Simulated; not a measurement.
# Lutetium, fcc: r²SCAN0 after r²SCAN

Aim: see what exact exchange does to the levels, and what it costs. Spin polarisation is left out. The cell comes from an earlier r²SCAN relaxation. Exact exchange is dear, so the k-mesh is coarse, and r²SCAN is run on the same mesh for comparison.

Method: DFT, plane waves (500 eV) with PBE-made PAW files, scalar-relativistic; functionals as named at each step.

## (1) The structure to begin with

Symmetry: Fm-3m, No. 225, cubic system. The conventional cell has a = 4.888 Å, b = 4.888 Å, c = 4.888 Å, α = 90.00°, β = 90.00°, γ = 90.00°. Lu (site symmetry m-3m) is surrounded by 12 Lu at 3.46 Å.

Coordinates:

```cif
data_structure
_symmetry_space_group_name_H-M 'P 1'
_symmetry_Int_Tables_number 1
_cell_length_a 3.4564
_cell_length_b 3.4564
_cell_length_c 3.4564
_cell_angle_alpha 60.000
_cell_angle_beta 60.000
_cell_angle_gamma 60.000
_cell_volume 29.20
loop_
_atom_site_label
_atom_site_type_symbol
_atom_site_fract_x
_atom_site_fract_y
_atom_site_fract_z
_atom_site_occupancy
Lu1 Lu 0.00000 0.00000 0.00000 1
```

## (2) r²SCAN, coarse mesh

The run with r²SCAN.

Contents of input.yaml:

```yaml
crystal:
  lattice:
    - [0.0, 2.4440290687, 2.4440290687]
    - [2.4440290687, 0.0, 2.4440290687]
    - [2.4440290687, 2.4440290687, 0.0]
  atoms:
    - { symbol: Lu, position: [0.0, 0.0, 0.0] }
hamiltonian:
  xc: r2scan
  pseudopotentials:
    kind: paw
    paw:
      Lu: "pseudopotentials/Lu.paw"
basis:
  ecutwfc: 500
  fft_grid_basis: typed
kpoints:
  mp_grid: { grid: [6, 6, 6], shift: [0, 0, 0] }
magnetization:
  spin_polarized: false
scf:
  occupations: { method: fermi_dirac, width: 0.1 }
```

The run is started by

```sh
> dft run input.yaml --threads 4 --pin off --max-ram 8192MiB --backend cpu --events-out ev --progress --plain --runs-dir out
```

Output (excerpt; [...] marks lines left out):

```text
Warning: RAYON_NUM_THREADS=4 ignored (pool sized by the plan → 4); use --threads N
[...]
Pseudopotentials: kind: paw
Pseudopotential: Lu, paw, valence charge 25, recommended cutoff 500 eV (meta_gga), <dir>
Functional definition: r2SCAN
[...]
Crystal: 1 atoms, lattice volume = 29.198 Å³
Basis set: ecut = 500 eV, 725 PW (Γ), exchange–correlation on 108×108×108 points (64 copies of the dense FFT grid, shifted against one another)
Bands: 17, of which v1, the nominal top of the filled ones, is band 13 counted from 1 (12 counted from 0)
Symmetry: 48 space group operations
Space group: Fm-3m (ITA 225), of the structure as read, at distance tolerance 3.1e-5 Å
k-points: 16 of 216
[...]
SCF iter   1: F=—  HF=-14743.688736 eV  |F-HF|=—  |Δ(HF+E_count)|=         —  Δρ=9.03e-3  dr2=1.56e-2  dr2_τ=1.01e-2  ethr=1.77e-3  ⟨swp⟩=5.4  Hψ=1428  notcnv=0
[...]
SCF iter   7: F=-14743.678978 eV  HF=-14743.678978 eV  |F-HF|=5.68e-9  |Δ(HF+E_count)|=   6.26e-8  Δρ=1.22e-6  dr2=2.22e-10  dr2_τ=9.53e-12  ethr=3.73e-11  ⟨swp⟩=4.0  Hψ=891  notcnv=0
[...]
SCF converged after 7 iterations
Free energy (F): -14743.678978 eV
[...]
E sigma→0 (E₀):  -14743.658339 eV
Entropy (-TS):   -0.041278 eV (-41.278 meV/atom)
Fermi energy:    13.646607 eV
[...]
```

Run time: 1.1 s. Hardware: 4 threads of Arm Neoverse V2, shared host; peak memory 0.32 GiB.

## (3) r²SCAN0, coarse mesh

The run with r²SCAN0.

Changes to input.yaml since step 2:

```diff
@@ -8,3 +8,3 @@
 hamiltonian:
-  xc: r2scan
+  xc: r2scan0
   pseudopotentials:
```

The run is started by

```sh
> dft run input.yaml --threads 4 --pin off --max-ram 8192MiB --backend cpu --events-out ev --progress --plain --runs-dir out
```

Output (excerpt; [...] marks lines left out):

```text
Warning: RAYON_NUM_THREADS=4 ignored (pool sized by the plan → 4); use --threads N
[...]
[... 2 set-up lines as earlier in the session ...]
Functional definition: r2SCAN0
[...]
Crystal: 1 atoms, lattice volume = 29.198 Å³
Basis set: ecut = 500 eV, 725 PW (Γ), exchange–correlation on 108×108×108 points (64 copies of the dense FFT grid, shifted against one another)
Bands: 17, of which v1, the nominal top of the filled ones, is band 13 counted from 1 (12 counted from 0)
[... 2 set-up lines as earlier in the session ...]
k-points: 16 of 216
[...]
SCF iter   1: F=—  HF=-14743.700511 eV  |F-HF|=—  |Δ(HF+E_count)|=         —  Δρ=1.02e-2  dr2=2.08e-2  dr2_τ=1.20e-2  ethr=1.77e-3  ⟨swp⟩=5.6  Hψ=1122  notcnv=0
[...]
Frozen-core exchange: fock
[...]
hybrid outer 2: dexx = +3.680e-6 eV, tail = 3.40e-7 eV, Δε = 1.04e-2 eV (about 8.01e-4 eV left of the loop's levels)
hybrid SCF converged: 2 outer / 9 inner (+10 warm-up), last move |dexx| = 3.68e-6 eV, tail = 3.40e-7 eV
Stability not checked: this state was not tested for a lower state beside it, because the functional holds exact exchange (a hybrid, or Hartree-Fock), whose exchange loop this test does not read (fock_operator; see scf.lower_state_search)
Free energy (F): -14738.885907 eV
Frozen-core exchange: fock
[...]
E sigma→0 (E₀):  -14738.882109 eV
Entropy (-TS):   -0.007595 eV (-7.595 meV/atom)
Fermi energy:    13.734314 eV
[...]
--- Band table (eV; the first three rows and the last of 16) ---
  k-point 0: bands = ["-47.3094", "-15.9136", "-15.9136", "-15.9136", "5.2302", "5.2743", "5.2743", "5.2743", "5.3487", "5.3487", "5.3487", "6.0245", "17.1736", "17.1736", "17.1736"]
[...]
  guard bands above this table: 2 of the run's 17 bands. The solve was not asked for them (output.publish_guard_bands: true or output.eigenvalues: true publishes all)
```

Wall time 5.3 s (4 threads of Arm Neoverse V2, shared host); peak memory 1.1 GiB.

## (4) The functionals compared

```
functional               gap on the mesh  Fermi energy (eV)  SCF cycles  exchange loops  CPU time
    r²SCAN  none (levels filled in part)             13.647           7               -     2.1 s
   r²SCAN0  none (levels filled in part)             13.734          19               2      16 s
```

## (5) Summary of results

| quantity | value |
| --- | --- |
| r²SCAN: gap | none (levels filled in part) |
| r²SCAN0: gap | none (levels filled in part) |
| r²SCAN0: SCF cycles, exchange loops | 19, 2 |
| r²SCAN0: CPU time over that of r²SCAN | 7.5 |
| r²SCAN0: relative to hcp | +63 meV/atom |

In words: Neither r²SCAN nor r²SCAN0 shows a clean gap on this mesh. The hybrid took 7.5 times as much CPU time as r²SCAN on the same settings. The exchange operator of r²SCAN0 was renewed in 2 outer loops. The dense-mesh value adds +18.4 meV/atom, the change that r²SCAN shows between the coarse mesh and its own dense run (not shown). Under r²SCAN0 it lies 63 meV/atom above hcp (computed apart in the same way); on such meshes a few tens of meV are uncertain for metals. The total energies in the logs cannot be compared from one functional to another.
